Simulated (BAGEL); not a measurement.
# HF/6-31G(d) (density fitting with cc-pvqz-jkfit, spherical functions) run of CH5BFNO (SMILES COB(N)F)

What is the vertical ionisation energy of CH5BFNO at HF/6-31G* (density fitting with cc-pvqz-jkfit, spherical functions)? 

The results are computed with BAGEL 1.2.2.

### Step 1. The molecule

CH5BFNO: 10 atoms, total charge 0, spin state singlet. As SMILES, `COB(N)F`. Geometry: relaxed at PBE0-D4/def2-TZVP. This is one conformer, not always the lowest.

Bond lengths: C1–O2 1.405 Å, O2–B3 1.359 Å, B3–N4 1.405 Å, B3–F5 1.338 Å, C1–H6 1.096 Å, C1–H7 1.096 Å, C1–H8 1.090 Å, N4–H9 1.003 Å, N4–H10 1.004 Å. Some angles: C1–O2–B3 120.8°, O2–B3–N4 125.0°, O2–B3–F5 116.2°, N4–B3–F5 118.8°, O2–C1–H6 111.5°, O2–C1–H7 111.5°, O2–C1–H8 108.0°, B3–N4–H9 124.2°, B3–N4–H10 121.4°, H6–C1–H7 109.0°.

### Step 2. A single-point energy at HF/6-31G(d) (density fitting with cc-pvqz-jkfit, spherical functions)

Input file input.json:

```json
{ "bagel" : [

{
  "title" : "molecule",
  "basis" : "6-31gs.json",
  "df_basis" : "cc-pvqz-jkfit",
  "angstrom" : true,
  "geometry" : [
    { "atom" : "C", "xyz" : [      -1.333500,       0.263000,      -0.477800 ] },
    { "atom" : "O", "xyz" : [      -0.091800,       0.111300,      -1.118500 ] },
    { "atom" : "B", "xyz" : [       1.035100,      -0.141800,      -0.402100 ] },
    { "atom" : "N", "xyz" : [       1.089100,      -0.275300,       0.995100 ] },
    { "atom" : "F", "xyz" : [       2.166400,      -0.269400,      -1.105200 ] },
    { "atom" : "H", "xyz" : [      -1.324800,       1.107400,       0.220800 ] },
    { "atom" : "H", "xyz" : [      -1.619300,      -0.645300,       0.064900 ] },
    { "atom" : "H", "xyz" : [      -2.085400,       0.457300,      -1.242600 ] },
    { "atom" : "H", "xyz" : [       0.293200,      -0.194900,       1.599400 ] },
    { "atom" : "H", "xyz" : [       1.953900,      -0.463200,       1.468800 ] }
  ]
},

{ "title" : "hf", "charge" : 0 },

{ "title" : "print", "file" : "orbitals.molden", "orbitals" : true }

]}
```

The basis set 6-31G* is read from a file made from the Basis Set Exchange's data (not shown).

Command:

```
BAGEL_NUM_THREADS=1 BAGEL input.json > input.out
```

Log:

```text
* using 1 threads per process

  ===============================================================
  ===============================================================

  *** Geometry ***

  { "atom" : "C", "xyz" : [     -2.519950,      0.496998,     -0.902911 ] },
  { "atom" : "O", "xyz" : [     -0.173477,      0.210327,     -2.113659 ] },
  { "atom" : "B", "xyz" : [      1.956056,     -0.267963,     -0.759859 ] },
  { "atom" : "N", "xyz" : [      2.058101,     -0.520242,      1.880466 ] },
  { "atom" : "F", "xyz" : [      4.093903,     -0.509092,     -2.088525 ] },
  { "atom" : "H", "xyz" : [     -2.503509,      2.092683,      0.417252 ] },
  { "atom" : "H", "xyz" : [     -3.060034,     -1.219440,      0.122643 ] },
  { "atom" : "H", "xyz" : [     -3.940835,      0.864172,     -2.348174 ] },
  { "atom" : "H", "xyz" : [      0.554068,     -0.368308,      3.022428 ] },
  { "atom" : "H", "xyz" : [      3.692336,     -0.875321,      2.775630 ] },

  Number of auxiliary basis functions:      785

  Since a DF basis is specified, we compute 2- and 3-index integrals:
    o Being stored without compression. Storage requirement is 0.040 GB

  Number of basis functions:       80
  Number of electrons      :       40

    * METHOD: MOLECULE                             0.65

  *** RHF ***

  === Nuclear Repulsion ===
   174.4582555225

      * DIIS with orbital gradients will be used.

  === RHF iteration (6-31gs.json) ===
      0       -294.10071762          0.02313387           0.10
      1       -294.29816212          0.01256490           0.09
      2       -294.36106552          0.00155755           0.08
      3       -294.36228254          0.00049374           0.09
      4       -294.36238593          0.00009444           0.09
      5       -294.36239054          0.00002084           0.10
      6       -294.36239087          0.00000855           0.09
      7       -294.36239092          0.00000277           0.10
      8       -294.36239093          0.00000093           0.11
      9       -294.36239093          0.00000030           0.11
     10       -294.36239093          0.00000015           0.11
     11       -294.36239093          0.00000004           0.13
     12       -294.36239093          0.00000001           0.11
     13       -294.36239093          0.00000001           0.11
    * SCF iteration converged.

    * Permanent dipole moment:
           (    0.743057,    -0.015338,    -1.231892) a.u.

    * METHOD: HF                                   1.65

    * METHOD: PRINT                                0.01

  ===============================================================
```

It took 2.7 s on 1 thread of Intel Xeon 6975P-C (Granite Rapids), shared host; peak memory 0.15 GiB.

### Step 3. The doublet cation

Input file input.json:

```json
{ "bagel": [

{
  "title": "molecule",
  "basis": "6-31gs.json",
  "df_basis": "cc-pvqz-jkfit",
  "angstrom": "true",
  "geometry": [
    { "atom": "C", "xyz": [   -1.333500,    0.263000,   -0.477800 ] },
    { "atom": "O", "xyz": [   -0.091800,    0.111300,   -1.118500 ] },
    { "atom": "B", "xyz": [    1.035100,   -0.141800,   -0.402100 ] },
    { "atom": "N", "xyz": [    1.089100,   -0.275300,    0.995100 ] },
    { "atom": "F", "xyz": [    2.166400,   -0.269400,   -1.105200 ] },
    { "atom": "H", "xyz": [   -1.324800,    1.107400,    0.220800 ] },
    { "atom": "H", "xyz": [   -1.619300,   -0.645300,    0.064900 ] },
    { "atom": "H", "xyz": [   -2.085400,    0.457300,   -1.242600 ] },
    { "atom": "H", "xyz": [    0.293200,   -0.194900,    1.599400 ] },
    { "atom": "H", "xyz": [    1.953900,   -0.463200,    1.468800 ] }
  ]
},
{ "title": "rohf", "charge": 1, "nopen": 1 },
{ "title": "print", "file": "orbitals.molden", "orbitals": "true" }

]}
```

The basis set 6-31G* is read from a file made from the Basis Set Exchange's data (not shown).

Command:

```
BAGEL_NUM_THREADS=1 BAGEL input.json > input.out
```

Log:

```text
* using 1 threads per process

  ===============================================================
  ===============================================================

  *** Geometry ***

  { "atom" : "C", "xyz" : [     -2.519950,      0.496998,     -0.902911 ] },
  { "atom" : "O", "xyz" : [     -0.173477,      0.210327,     -2.113659 ] },
  { "atom" : "B", "xyz" : [      1.956056,     -0.267963,     -0.759859 ] },
  { "atom" : "N", "xyz" : [      2.058101,     -0.520242,      1.880466 ] },
  { "atom" : "F", "xyz" : [      4.093903,     -0.509092,     -2.088525 ] },
  { "atom" : "H", "xyz" : [     -2.503509,      2.092683,      0.417252 ] },
  { "atom" : "H", "xyz" : [     -3.060034,     -1.219440,      0.122643 ] },
  { "atom" : "H", "xyz" : [     -3.940835,      0.864172,     -2.348174 ] },
  { "atom" : "H", "xyz" : [      0.554068,     -0.368308,      3.022428 ] },
  { "atom" : "H", "xyz" : [      3.692336,     -0.875321,      2.775630 ] },

  Number of auxiliary basis functions:      785

  Since a DF basis is specified, we compute 2- and 3-index integrals:
    o Being stored without compression. Storage requirement is 0.040 GB

  Number of basis functions:       80
  Number of electrons      :       40

    * METHOD: MOLECULE                             0.64

  *** Open-shell HF ***

  === Nuclear Repulsion ===
   174.4582555225

      * DIIS with orbital gradients will be used.

  === ROHF iteration (6-31gs.json) ===
      0       -293.67611635          0.04529115           0.24
      1       -293.87269060          0.02861909           0.20
      2       -293.93453442          0.01576859           0.17
      3       -293.96887132          0.00389674           0.17
      4       -293.97714742          0.00247743           0.17
      5       -293.98238395          0.00169981           0.17
      6       -293.98496222          0.00072744           0.19
      7       -293.98628194          0.00059988           0.16
      8       -293.98654441          0.00026843           0.16
      9       -293.98671672          0.00005896           0.17
     10       -293.98689019          0.00002522           0.16
     11       -293.98689358          0.00001123           0.15
     12       -293.98688225          0.00000277           0.15
     13       -293.98688401          0.00000146           0.15
     14       -293.98688323          0.00000042           0.16
     15       -293.98688381          0.00000021           0.16
     16       -293.98688392          0.00000019           0.15
     17       -293.98688394          0.00000016           0.16
     18       -293.98688389          0.00000014           0.16
     19       -293.98688387          0.00000010           0.17
     20       -293.98688388          0.00000005           0.16
     21       -293.98688390          0.00000002           0.17
     22       -293.98688390          0.00000001           0.17
     23       -293.98688389          0.00000000           0.18
    * SCF iteration converged.

    * S^2 (ROHF) is 0.7500

    * Permanent dipole moment:
           (    1.976714,    -0.243628,    -0.996336) a.u.

    * METHOD: ROHF                                 4.27

    * METHOD: PRINT                                0.01

  ===============================================================
```

It took 5.4 s on 1 thread of Intel Xeon 6975P-C (Granite Rapids), shared host; peak memory 0.15 GiB.

### Step 4. What came out

At HF/6-31G* (density fitting with cc-pvqz-jkfit, spherical functions):

| quantity | value |
| --- | --- |
| singlet CH5BFNO: total energy | -294.36239 Eh |
| singlet CH5BFNO: dipole moment | 3.66 D |
| singlet CH5BFNO: HOMO energy | -11.51 eV |
| singlet CH5BFNO: LUMO energy | 5.81 eV |
| singlet CH5BFNO: HOMO–LUMO gap | 17.32 eV |
| doublet cation: total energy | -293.98688 Eh |
| doublet cation: ⟨S²⟩ | 0.750 |
| vertical ionisation energy (to the doublet cation) | 10.218 eV |

In words: Removing an electron at fixed nuclei costs 10.22 eV (236 kcal/mol). −ε(HOMO) before ionisation, 11.51 eV, is 1.29 eV above this ionisation energy.
